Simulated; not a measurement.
# A two-dimensional sheet of Zr₂NO₂ of the M2XT2-fcc type: a line through an energy map

How does the energy of a two-dimensional sheet of Zr₂NO₂ of the M2XT2-fcc type (5 atoms in the cell) vary with thickness: height of O4 above O5, all heights scaled alike, at lattice constant a of the sheet (both vectors scaled alike) = 3.244 Å?

Method: DFT PBE+D3(BJ), scalar-relativistic, plane waves, PAW.

18 further runs of the same task are left out: 18 set aside as unsound or not needed.

**1. The starting structure**

Symmetry: P-3m1, No. 164, trigonal system. The conventional cell has a = 3.244 Å, b = 3.244 Å, c = 34.000 Å, α = 90.00°, β = 90.00°, γ = 120.00°. Around Zr (site symmetry 3m) lie 3 O at 2.09 Å and 3 N at 2.27 Å. N (site symmetry -3m) is surrounded by 6 Zr at 2.27 Å. Around O (site symmetry 3m) lie 3 Zr at 2.09 Å.

As a file:

```
CELL_PARAMETERS angstrom
3.24400 0.00000 0.00000
-1.62200 2.80939 0.00000
0.00000 0.00000 34.00000
ATOMIC_POSITIONS crystal
Zr 0.33333 0.66667 0.53767
Zr 0.66667 0.33333 0.46233
N 0.00000 0.00000 0.50000
O 0.66667 0.33333 0.56496
O 0.33333 0.66667 0.43504
```

This is the geometry of the first run shown, built on a cell relaxed beforehand with the same method.

**2. The scan**

Atoms count from 1 in the order of the input.

The lattice constant and the thickness of a sheet are varied, nothing relaxed.

- lattice constant a of the sheet (both vectors scaled alike): 7 values from 3.114 to 3.373 Å
- thickness: height of O4 above O5, all heights scaled alike: 7 values from 4.417 to 4.902 Å

Nothing else is relaxed. Points are written as (first, second).

**3. Point (3.244 Å, 4.417 Å)**

Along c the cell is not periodic, so the sheet has no images above or below.

input.yaml

```yaml
crystal:
  lattice:
    - [3.244, 0.0, 0.0]
    - [-1.622, 2.8093864099, 0.0]
    - [0.0, 0.0, 34.0]
  atoms:
    - { symbol: Zr, position: [0.3333333333, 0.6666666667, 0.5376694271] }
    - { symbol: Zr, position: [0.6666666667, 0.3333333333, 0.4623305729] }
    - { symbol: "N", position: [0.0, 0.0, 0.5] }
    - { symbol: O, position: [0.6666666667, 0.3333333333, 0.5649558824] }
    - { symbol: O, position: [0.3333333333, 0.6666666667, 0.4350441176] }
  periodic: [true, true, false]
basis:
  ecutwfc: 420
kpoints:
  mp_grid: { grid: [12, 12, 1] }
hamiltonian:
  xc: pbe
  dispersion: d3bj
scf:
  occupations: { method: gaussian, width: 0.1 }
output:
  forces: true
  stress: true
  eigenvalues: true
```

The run is started by

```console
$ dft run input.yaml --threads 1 --pin off --max-ram 3072MiB --backend cpu --events-out ev --progress --plain --runs-dir out
```

Standard output:

```text
Warning: RAYON_NUM_THREADS=1 ignored (pool sized by the plan → 1); use --threads N
Engine: dft, aarch64-unknown-linux-gnu
Pseudopotentials: kind: paw
Pseudopotential: Zr, paw, valence charge 12, recommended cutoff 420 eV (normal), Zr.paw
Pseudopotential: N, paw, valence charge 5, recommended cutoff 420 eV (normal), N.paw
Pseudopotential: O, paw, valence charge 6, recommended cutoff 420 eV (normal), O.paw
Functional definition: PBE
  parameter kappa = 0.804
  parameter beta = 0.06672455060314922
  exchange = pbe_x(kappa = kappa, mu = beta*pi^2/3)
  correlation = pbe_c(beta = beta)
Crystal: 5 atoms, lattice volume = 309.864 Å³
Basis set: ecut = 420 eV, 6173 PW (Γ), exchange–correlation on 48×48×480 points (8 copies of the dense FFT grid, shifted against one another)
Bands: 26, of which v1, the nominal top of the filled ones, is band 21 counted from 1 (20 counted from 0)
Symmetry: 12 space group operations
Space group: P-3m1 (ITA 164), of the structure as read, at distance tolerance 6.8e-5 Å
k-points: 19 of 144
Non-local potential: Zr, projectors of the file, l = 0: 3, l = 1: 2, l = 2: 2, l = 3: 2
Non-local potential: N, projectors of the file, l = 0: 2, l = 1: 2, l = 2: 1
Non-local potential: O, projectors of the file, l = 0: 2, l = 1: 2, l = 2: 1
PAW form: soft (Blöchl's): semilocal exchange-correlation on the pseudo side does not see the compensation charge
PAW one-centre angular grid: Zr, 590 points (default); XC on 64 Gauss nodes
PAW one-centre angular grid: N, 110 points (default); XC on 64 Gauss nodes
PAW one-centre angular grid: O, 110 points (default); XC on 64 Gauss nodes
Initial density: superposition of atomic densities (neutral atoms: chi_scale 0, normalization atom), corrected by the library's trained network
Initial wavefunctions: pseudopotential atomic-orbital guess
Functional: x = pbe(κ = 0.804, μ = 0.2195149727645171), c = pbe(β = 0.06672455060314922)
SCF iter   1: F=—  HF=-9895.191599 eV  |F-HF|=—  |Δ(HF+E_count)|=         —  Δρ=2.64e-3  dr2=2.27e-2  ethr=1.77e-3  ⟨swp⟩=11.7  Hψ=3627  notcnv=0
preconditioner: auto → LDOS  [metal: Δε(μ)=0.078 eV  Ē_g=10.348 eV  σ=0.100 eV  W_gap=0.39  n_scr=20 (ndim 8)  ℏωp=10.5 eV  f_vac=0.781  D(μ)=2.48/eV (n_scr^D=12)  β→1.0]
SCF iter   2: F=—  HF=-9895.193301 eV  |F-HF|=—  |Δ(HF+E_count)|=   1.70e-3  Δρ=1.80e-3  dr2=7.71e-3  ethr=5.53e-5  ⟨swp⟩=3.6  Hψ=1312  notcnv=0  defer=10
SCF iter   3: F=—  HF=-9895.191952 eV  |F-HF|=—  |Δ(HF+E_count)|=   1.35e-3  Δρ=3.50e-4  dr2=4.37e-4  ethr=1.88e-5  ⟨swp⟩=2.9  Hψ=832  notcnv=0  defer=10
SCF iter   4: F=—  HF=-9895.191979 eV  |F-HF|=—  |Δ(HF+E_count)|=   2.67e-5  Δρ=7.34e-5  dr2=9.92e-6  ethr=1.07e-6  ⟨swp⟩=3.3  Hψ=1016  notcnv=0  defer=10
SCF iter   5: F=—  HF=-9895.191957 eV  |F-HF|=—  |Δ(HF+E_count)|=   2.21e-5  Δρ=2.07e-5  dr2=1.26e-6  ethr=2.42e-8  ⟨swp⟩=3.5  Hψ=1166  notcnv=0  defer=10
SCF iter   6: F=-9895.191959 eV  HF=-9895.191958 eV  |F-HF|=5.78e-7  |Δ(HF+E_count)|=   1.73e-6  Δρ=6.27e-6  dr2=7.45e-8  ethr=2.44e-10  ⟨swp⟩=15.8  Hψ=4007  notcnv=0
SCF 1 converged in 6 iterations: F = -9895.191959 eV  dr2 = 7.45e-8
SCF converged after 6 iterations
Free energy (F): -9895.191959 eV
Harris-Foulkes:  -9895.191958 eV  (|F-HF|=5.78e-7)
Internal energy: -9895.179604 eV  (E = F + TS)
E sigma→0 (E₀):  -9895.185781 eV
Entropy (-TS):   -0.012355 eV (-2.471 meV/atom)
Fermi energy:    -4.529608 eV
--- Per-component energies (eV) ---
  E_band       = -921.903189
  E_kinetic    = 1159.710320
  E_local      = -112728.061882  (includes V_loc(G=0)·N_el)
  E_nonlocal   = 295.381259
  E_hartree    = 55627.038328
  E_xc         = -536.875190
  E_vxc        = -654.321985  (∫ρ·V_xc dr)
  E_paw        = -6349.670907  (= ΣΔE_a)
  E_vpaw       = -248.699921  (= ΣTr[D̂ρ^β])
  E_aug_tail   = 0.005086  (compensation charges beyond the density's cutoff)
  E_ewald      = 52638.404901
  E_disp       = -1.111519  (pairwise vdW)
  E_smearing   = -0.012355  (= −TS)
  E_closure    = 0.000000  (closes the sum)
  Σ components = -9895.191959   (vs F -9895.191959, Δ=0.00e0)
--- Forces (eV/Å), atoms counted from 1 ---
  atom   1  Zr     0.00000000     0.00000000     0.85087533
  atom   2  Zr     0.00000000    -0.00000000    -0.85087533
  atom   3  N      0.00000000     0.00000000     0.00000000
  atom   4  O      0.00000000     0.00000000     0.81680453
  atom   5  O      0.00000000    -0.00000000    -0.81680453
  max |Σ_I F_I| component: 5.55e-17 eV/Å
--- 2D stress c σ (N/m, compression-positive) ---
        4.573757       0.000000       0.000000
        0.000000       4.573757       0.000000
        0.000000       0.000000       0.000000
  P = ½ c Tr σ = 4.5738 N/m
--- Band table (eV; the first three rows and the last of 19) ---
  k-point 0: bands = ["-54.4261", "-54.3343", "-33.0392", "-32.3901", "-32.1676", "-32.1676", "-32.1050", "-32.1050", "-23.9086", "-23.6618", "-19.6724", "-11.5900", "-11.2067", "-11.2067", "-10.2489", "-10.2489", "-9.9046", "-8.0726", "-7.7252", "-7.7252", "-4.2410", "-4.2410", "-3.6797", "-2.1677", "-2.1677", "-1.2712"]
  k-point 1: bands = ["-54.4178", "-54.3287", "-33.0126", "-32.4318", "-32.2066", "-32.1874", "-32.1808", "-32.1127", "-23.8316", "-23.6261", "-19.7196", "-11.5553", "-11.1290", "-11.1230", "-10.3273", "-10.1946", "-9.7979", "-8.1301", "-7.9053", "-7.8886", "-4.2327", "-3.9992", "-3.7231", "-2.1347", "-2.0127", "-1.2325"]
  k-point 2: bands = ["-54.3948", "-54.3138", "-32.9397", "-32.5931", "-32.4124", "-32.2374", "-32.2242", "-32.1371", "-23.6533", "-23.5428", "-19.8088", "-11.4868", "-10.9157", "-10.9036", "-10.3926", "-10.0584", "-9.5761", "-8.8722", "-8.2171", "-7.7469", "-4.5404", "-3.4632", "-3.4020", "-1.9543", "-1.8039", "-1.3977"]
  k-point 18: bands = ["-54.2623", "-54.2623", "-33.0648", "-33.0648", "-32.9069", "-32.6086", "-32.3516", "-32.3516", "-23.2412", "-23.2412", "-19.7326", "-10.7963", "-10.7963", "-10.3028", "-10.2789", "-9.6101", "-9.2217", "-9.2217", "-8.6351", "-8.6351", "-3.5797", "-3.1815", "-3.1815", "-1.6931", "-1.0763", "-1.0763"]
```

It took 9.3 s on 1 thread of Arm Neoverse V1, shared host; peak memory 0.53 GiB.

From the log: work function 4.53 eV.

**4. Point (3.244 Å, 4.498 Å)**

input.yaml

```yaml
crystal:
  lattice:
    - [3.244, 0.0, 0.0]
    - [-1.622, 2.8093864099, 0.0]
    - [0.0, 0.0, 34.0]
  atoms:
    - { symbol: Zr, position: [0.3333333333, 0.6666666667, 0.538360218] }
    - { symbol: Zr, position: [0.6666666667, 0.3333333333, 0.461639782] }
    - { symbol: "N", position: [0.0, 0.0, 0.5] }
    - { symbol: O, position: [0.6666666667, 0.3333333333, 0.5661470588] }
    - { symbol: O, position: [0.3333333333, 0.6666666667, 0.4338529412] }
  periodic: [true, true, false]
basis:
  ecutwfc: 420
kpoints:
  mp_grid: { grid: [12, 12, 1] }
hamiltonian:
  xc: pbe
  dispersion: d3bj
scf:
  occupations: { method: gaussian, width: 0.1 }
output:
  forces: true
  stress: true
  eigenvalues: true
```

The run is started by

```console
$ dft run input.yaml --threads 1 --pin off --max-ram 3072MiB --backend cpu --events-out ev --progress --plain --runs-dir out
```

Standard output:

```text
[... 34 lines left out ...]
SCF 1 converged in 6 iterations: F = -9895.279273 eV  dr2 = 7.22e-8
SCF converged after 6 iterations
Free energy (F): -9895.279273 eV
Harris-Foulkes:  -9895.279273 eV  (|F-HF|=4.34e-7)
Internal energy: -9895.266232 eV  (E = F + TS)
E sigma→0 (E₀):  -9895.272752 eV
Entropy (-TS):   -0.013041 eV (-2.608 meV/atom)
Fermi energy:    -4.596467 eV
--- Per-component energies (eV) ---
  E_band       = -924.614620
  E_kinetic    = 1157.394707
  E_local      = -112218.129000  (includes V_loc(G=0)·N_el)
  E_nonlocal   = 295.244367
  E_hartree    = 55371.417911
  E_xc         = -536.266006
  E_vxc        = -653.500383  (∫ρ·V_xc dr)
  E_paw        = -6349.460733  (= ΣΔE_a)
  E_vpaw       = -248.464097  (= ΣTr[D̂ρ^β])
  E_aug_tail   = 0.005077  (compensation charges beyond the density's cutoff)
  E_ewald      = 52385.631240
  E_disp       = -1.103794  (pairwise vdW)
  E_smearing   = -0.013041  (= −TS)
  E_closure    = 0.000000  (closes the sum)
  Σ components = -9895.279273   (vs F -9895.279273, Δ=0.00e0)
--- Forces (eV/Å), atoms counted from 1 ---
  atom   1  Zr    -0.00000000     0.00000000     0.53533943
  atom   2  Zr    -0.00000000    -0.00000000    -0.53533943
  atom   3  N      0.00000000    -0.00000000     0.00000000
  atom   4  O      0.00000000     0.00000000     0.53887010
  atom   5  O      0.00000000    -0.00000000    -0.53887010
  max |Σ_I F_I| component: 9.25e-18 eV/Å
--- 2D stress c σ (N/m, compression-positive) ---
        2.908369       0.000000       0.000000
        0.000000       2.908369       0.000000
        0.000000       0.000000       0.000000
  P = ½ c Tr σ = 2.9084 N/m
--- Band table (eV; the first three rows and the last of 19) ---
  k-point 0: bands = ["-54.5389", "-54.4595", "-33.1093", "-32.5136", "-32.2737", "-32.2737", "-32.2202", "-32.2202", "-23.9325", "-23.7064", "-19.7418", "-11.6062", "-11.1425", "-11.1425", "-10.2571", "-10.2571", "-9.9770", "-8.1405", "-7.7623", "-7.7623", "-4.2491", "-4.2491", "-3.7752", "-2.3408", "-2.3408", "-1.3678"]
  k-point 1: bands = ["-54.5309", "-54.4539", "-33.0835", "-32.5458", "-32.3185", "-32.2949", "-32.2925", "-32.2283", "-23.8604", "-23.6723", "-19.7827", "-11.5677", "-11.0790", "-11.0617", "-10.3421", "-10.2048", "-9.8660", "-8.1683", "-7.9742", "-7.9216", "-4.2695", "-4.0145", "-3.7990", "-2.3057", "-2.1856", "-1.3827"]
  k-point 2: bands = ["-54.5087", "-54.4387", "-33.0122", "-32.6879", "-32.5198", "-32.3500", "-32.3404", "-32.2535", "-23.6931", "-23.5923", "-19.8583", "-11.4938", "-10.8959", "-10.8513", "-10.4157", "-10.0739", "-9.6327", "-8.9202", "-8.2434", "-7.8258", "-4.6056", "-3.4951", "-3.4719", "-2.1182", "-1.9726", "-1.5565"]
  k-point 18: bands = ["-54.3832", "-54.3832", "-33.1433", "-33.1433", "-32.9870", "-32.7231", "-32.4623", "-32.4623", "-23.3056", "-23.3056", "-19.7569", "-10.8089", "-10.8089", "-10.3573", "-10.3557", "-9.6608", "-9.2611", "-9.2611", "-8.7153", "-8.7153", "-3.6660", "-3.2047", "-3.2047", "-1.8638", "-1.2780", "-1.2780"]
```

Wall time 9.4 s (1 thread of Arm Neoverse V1, shared host); peak memory 0.53 GiB.

This gives work function 4.60 eV.

**5. Grid point (3.244 Å, 4.579 Å)**

input.yaml

```yaml
crystal:
  lattice:
    - [3.244, 0.0, 0.0]
    - [-1.622, 2.8093864099, 0.0]
    - [0.0, 0.0, 34.0]
  atoms:
    - { symbol: Zr, position: [0.3333333333, 0.6666666667, 0.539051009] }
    - { symbol: Zr, position: [0.6666666667, 0.3333333333, 0.460948991] }
    - { symbol: "N", position: [0.0, 0.0, 0.5] }
    - { symbol: O, position: [0.6666666667, 0.3333333333, 0.5673382353] }
    - { symbol: O, position: [0.3333333333, 0.6666666667, 0.4326617647] }
  periodic: [true, true, false]
basis:
  ecutwfc: 420
kpoints:
  mp_grid: { grid: [12, 12, 1] }
hamiltonian:
  xc: pbe
  dispersion: d3bj
scf:
  occupations: { method: gaussian, width: 0.1 }
output:
  forces: true
  stress: true
  eigenvalues: true
```

The run is started by

```console
$ dft run input.yaml --threads 1 --pin off --max-ram 3072MiB --backend cpu --events-out ev --progress --plain --runs-dir out
```

Standard output:

```text
Warning: RAYON_NUM_THREADS=1 ignored (pool sized by the plan → 1); use --threads N
[... 10 set-up lines as earlier in the session ...]
Crystal: 5 atoms, lattice volume = 309.864 Å³
Basis set: ecut = 420 eV, 6173 PW (Γ), exchange–correlation on 48×48×480 points (8 copies of the dense FFT grid, shifted against one another)
Bands: 26, of which v1, the nominal top of the filled ones, is band 21 counted from 1 (20 counted from 0)
[... 2 set-up lines as earlier in the session ...]
k-points: 19 of 144
[... 10 set-up lines as earlier in the session ...]
SCF iter   1: F=—  HF=-9895.329809 eV  |F-HF|=—  |Δ(HF+E_count)|=         —  Δρ=2.47e-3  dr2=1.76e-2  ethr=1.77e-3  ⟨swp⟩=11.5  Hψ=3546  notcnv=0
preconditioner: auto → LDOS  [metal: Δε(μ)=0.057 eV  Ē_g=10.199 eV  σ=0.100 eV  W_gap=0.30  n_scr=20 (ndim 8)  ℏωp=10.5 eV  f_vac=0.777  D(μ)=2.71/eV (n_scr^D=12)  β→1.0]
SCF iter   2: F=—  HF=-9895.331045 eV  |F-HF|=—  |Δ(HF+E_count)|=   1.24e-3  Δρ=1.51e-3  dr2=5.04e-3  ethr=4.28e-5  ⟨swp⟩=3.5  Hψ=1322  notcnv=0  defer=8
SCF iter   3: F=—  HF=-9895.330233 eV  |F-HF|=—  |Δ(HF+E_count)|=   8.13e-4  Δρ=2.82e-4  dr2=2.69e-4  ethr=1.23e-5  ⟨swp⟩=3.2  Hψ=1019  notcnv=0  defer=8
SCF iter   4: F=—  HF=-9895.330257 eV  |F-HF|=—  |Δ(HF+E_count)|=   2.43e-5  Δρ=6.18e-5  dr2=7.84e-6  ethr=6.56e-7  ⟨swp⟩=3.0  Hψ=914  notcnv=0  defer=8
SCF iter   5: F=—  HF=-9895.330174 eV  |F-HF|=—  |Δ(HF+E_count)|=   8.35e-5  Δρ=2.29e-5  dr2=1.51e-6  ethr=1.91e-8  ⟨swp⟩=3.4  Hψ=1148  notcnv=0  defer=8
SCF iter   6: F=—  HF=-9895.330174 eV  |F-HF|=—  |Δ(HF+E_count)|=   5.98e-7  Δρ=6.15e-6  dr2=1.16e-7  ethr=3.69e-9  ⟨swp⟩=2.7  Hψ=942  notcnv=0  defer=8
SCF iter   7: F=-9895.330175 eV  HF=-9895.330175 eV  |F-HF|=9.58e-8  |Δ(HF+E_count)|=   3.87e-7  Δρ=1.82e-6  dr2=8.30e-9  ethr=2.44e-10  ⟨swp⟩=16.3  Hψ=3190  notcnv=0
SCF 1 converged in 7 iterations: F = -9895.330175 eV  dr2 = 8.30e-9
SCF converged after 7 iterations
Free energy (F): -9895.330175 eV
Harris-Foulkes:  -9895.330175 eV  (|F-HF|=9.58e-8)
Internal energy: -9895.316479 eV  (E = F + TS)
E sigma→0 (E₀):  -9895.323327 eV
Entropy (-TS):   -0.013696 eV (-2.739 meV/atom)
Fermi energy:    -4.664474 eV
--- Per-component energies (eV) ---
  E_band       = -927.269883
  E_kinetic    = 1155.148724
  E_local      = -111707.368473  (includes V_loc(G=0)·N_el)
  E_nonlocal   = 295.124596
  E_hartree    = 55115.375343
  E_xc         = -535.667785
  E_vxc        = -652.693617  (∫ρ·V_xc dr)
  E_paw        = -6349.257231  (= ΣΔE_a)
  E_vpaw       = -248.236103  (= ΣTr[D̂ρ^β])
  E_aug_tail   = 0.005073  (compensation charges beyond the density's cutoff)
  E_ewald      = 52132.419347
  E_disp       = -1.096072  (pairwise vdW)
  E_smearing   = -0.013696  (= −TS)
  E_closure    = -0.000000  (closes the sum)
  Σ components = -9895.330175   (vs F -9895.330175, Δ=0.00e0)
--- Forces (eV/Å), atoms counted from 1 ---
  atom   1  Zr     0.00000000     0.00000000     0.25132806
  atom   2  Zr     0.00000000    -0.00000000    -0.25132806
  atom   3  N      0.00000000    -0.00000000     0.00000000
  atom   4  O     -0.00000000     0.00000000     0.26547432
  atom   5  O     -0.00000000    -0.00000000    -0.26547432
  max |Σ_I F_I| component: 1.85e-17 eV/Å
--- 2D stress c σ (N/m, compression-positive) ---
        1.370641       0.000000       0.000000
        0.000000       1.370641       0.000000
        0.000000       0.000000       0.000000
  P = ½ c Tr σ = 1.3706 N/m
--- Band table (eV; the first three rows and the last of 19) ---
  k-point 0: bands = ["-54.6519", "-54.5833", "-33.1809", "-32.6353", "-32.3803", "-32.3803", "-32.3346", "-32.3346", "-23.9572", "-23.7506", "-19.8055", "-11.6228", "-11.0807", "-11.0807", "-10.2638", "-10.2638", "-10.0475", "-8.2071", "-7.7927", "-7.7927", "-4.2625", "-4.2625", "-3.8683", "-2.5086", "-2.5086", "-1.4750"]
  k-point 1: bands = ["-54.6442", "-54.5776", "-33.1558", "-32.6598", "-32.4293", "-32.4080", "-32.3983", "-32.3431", "-23.8896", "-23.7178", "-19.8405", "-11.5804", "-11.0311", "-11.0028", "-10.3561", "-10.2134", "-9.9319", "-8.2014", "-8.0404", "-7.9483", "-4.3113", "-4.0351", "-3.8718", "-2.4712", "-2.3559", "-1.5450"]
  k-point 2: bands = ["-54.6228", "-54.5622", "-33.0863", "-32.7839", "-32.6266", "-32.4737", "-32.4442", "-32.3689", "-23.7329", "-23.6411", "-19.9029", "-11.5004", "-10.8768", "-10.8010", "-10.4393", "-10.0877", "-9.6881", "-8.9616", "-8.2639", "-7.9024", "-4.6701", "-3.5441", "-3.5330", "-2.2762", "-2.1432", "-1.7206"]
  k-point 18: bands = ["-54.5034", "-54.5034", "-33.2239", "-33.2239", "-33.0695", "-32.8363", "-32.5716", "-32.5716", "-23.3684", "-23.3684", "-19.7752", "-10.8177", "-10.8177", "-10.4328", "-10.4071", "-9.7073", "-9.3013", "-9.3013", "-8.7921", "-8.7921", "-3.7576", "-3.2271", "-3.2271", "-2.0321", "-1.4808", "-1.4808"]
```

Run time: 9.2 s. Hardware: 1 thread of Arm Neoverse V1, shared host; peak memory 0.53 GiB.

This gives work function 4.66 eV.

(Part 1 of 2 ends here.)
